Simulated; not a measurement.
# TiSi: magnetic states, part 3 of 3

This session on TiSi sets out to relax the cell, then find which magnetic order is lowest, then follow the energy without spin against volume.

DFT PBEsol, scalar-relativistic, plane waves, PAW. Earlier steps stand in the parts before.

## (10) V/V0 = 1.2, start: no spin polarisation

input.yaml

```yaml
crystal:
  lattice:
    - [0.0, 3.0390445041, 3.0390445041]
    - [3.0390445041, 0.0, 3.0390445041]
    - [3.0390445041, 3.0390445041, 0.0]
  atoms:
    - { symbol: Ti, position: [0.0, 0.0, 0.0] }
    - { symbol: Si, position: [0.25, 0.25, 0.25] }
basis:
  ecutwfc: 420
kpoints:
  mp_grid: { grid: [12, 12, 12] }
hamiltonian:
  xc: pbesol
scf:
  occupations: { method: gaussian, width: 0.1 }
  lower_state_search: "off"
output:
  forces: true
  stress: true
  eigenvalues: true
```

Run with:

```bash
dft run input.yaml --threads 1 --pin off --max-ram 2560MiB --backend cpu --events-out ev --progress --plain --runs-dir out
```

The program printed (excerpt; [...] marks lines left out):

```text
Warning: RAYON_NUM_THREADS=1 ignored (pool sized by the plan → 1); use --threads N
[...]
Pseudopotentials: kind: paw
Pseudopotential: Ti, paw, valence charge 12, recommended cutoff 420 eV (normal), Ti.paw
Pseudopotential: Si, paw, valence charge 4, recommended cutoff 420 eV (normal), Si.paw
Functional definition: PBEsol
[...]
Crystal: 2 atoms, lattice volume = 56.136 Å³
[...]
  atom   1  Ti     0.00000000    -0.00000000     0.00000000
  atom   2  Si     0.00000000    -0.00000000    -0.00000000
[...]
--- Stress (GPa, compression-positive) ---
       -8.581720      -0.000000      -0.000000
        0.000000      -8.581720       0.000000
       -0.000000       0.000000      -8.581720
  P = ⅓ Tr σ = -8.5817 GPa (-85.817 kbar)
--- Band table (eV; the first three rows and the last of 72) ---
  k-point 0: bands = ["-52.4686", "-28.7982", "-28.7982", "-28.7982", "-2.9096", "3.6990", "3.6990", "3.6990", "5.4236", "5.4236", "9.2000", "9.7714"]
[...]
```

Wall time 7.7 s (1 thread of Intel Xeon at 2.50GHz (Skylake/Cascade Lake), shared host); peak memory 0.39 GiB.

Read-out: -1546.8760 eV/atom at zero smearing, pressure -8.58 GPa and a gap of 0.28 eV on the mesh.

## (11) V/V0 = 1.3, start: no spin polarisation

Edit input.yaml of step 10 so:

```diff
@@ -2,5 +2,5 @@
   lattice:
-    - [0.0, 3.0390445041, 3.0390445041]
-    - [3.0390445041, 0.0, 3.0390445041]
-    - [3.0390445041, 3.0390445041, 0.0]
+    - [0.0, 3.1212203423, 3.1212203423]
+    - [3.1212203423, 0.0, 3.1212203423]
+    - [3.1212203423, 3.1212203423, 0.0]
   atoms:
```

Run with:

```bash
dft run input.yaml --threads 1 --pin off --max-ram 2560MiB --backend cpu --events-out ev --progress --plain --runs-dir out
```

The program printed (excerpt; [...] marks lines left out):

```text
Warning: RAYON_NUM_THREADS=1 ignored (pool sized by the plan → 1); use --threads N
[...]
[... 4 set-up lines as earlier in the session ...]
[...]
Crystal: 2 atoms, lattice volume = 60.814 Å³
[...]
  atom   1  Ti     0.00000000    -0.00000000     0.00000000
  atom   2  Si     0.00000000    -0.00000000     0.00000000
[...]
--- Stress (GPa, compression-positive) ---
      -10.639249      -0.000000      -0.000000
       -0.000000     -10.639249       0.000000
       -0.000000       0.000000     -10.639249
  P = ⅓ Tr σ = -10.6392 GPa (-106.392 kbar)
--- Band table (eV; the first three rows and the last of 72) ---
  k-point 0: bands = ["-53.2471", "-29.5674", "-29.5674", "-29.5674", "-3.3159", "3.1300", "3.1300", "3.1300", "4.7237", "4.7237", "8.1122", "8.6805"]
[...]
```

Run time: 8.7 s. Hardware: 1 thread of Intel Xeon at 2.50GHz (Skylake/Cascade Lake), shared host; peak memory 0.39 GiB.

Result: -1546.7345 eV/atom at zero smearing, pressure -10.64 GPa and a gap of 0.34 eV on the mesh.

## (12) The sweep of the volume side by side

The cell is scaled evenly at fixed fractional positions; V0 is the volume of the base cell. Start: no spin polarisation.

| V/V0 | energy above the lowest (meV/atom) | pressure (GPa) |
| --- | --- | --- |
| 1.06 | 0.00 | -3.4 |
| 1.12 | 41.7 | -6.0 |
| 1.20 | 128 | -8.6 |
| 1.30 | 269 | -10.6 |

## (13) Summary of results

What follows sums up all 3 parts. Changes of volume or cell count from the first structure of part 1.

| quantity | value |
| --- | --- |
| relaxed cell (conventional) | a = 5.720 Å, b = 5.720 Å, c = 5.720 Å, α = 90.00°, β = 90.00°, γ = 90.00° |
| space group (0.01 Å) | F-43m (No. 216) |
| volume | 23.39 Å³/atom |
| formation energy (elements from runs with the same settings, not shown) | +0.68 eV/atom |
| magnetic state | non-magnetic from all starts in the table |
| lowest point, start “no spin polarisation” | V/V0 = 1.06 |

The cell grew by 21.1 % in volume on relaxing. All starts in the table end without moments: as far as tried, the cell is non-magnetic at this level. For the start “no spin polarisation” the lowest point lies at V/V0 = 1.06, the smallest volume tried; all points are expanded cells, and the minimum lies below them.
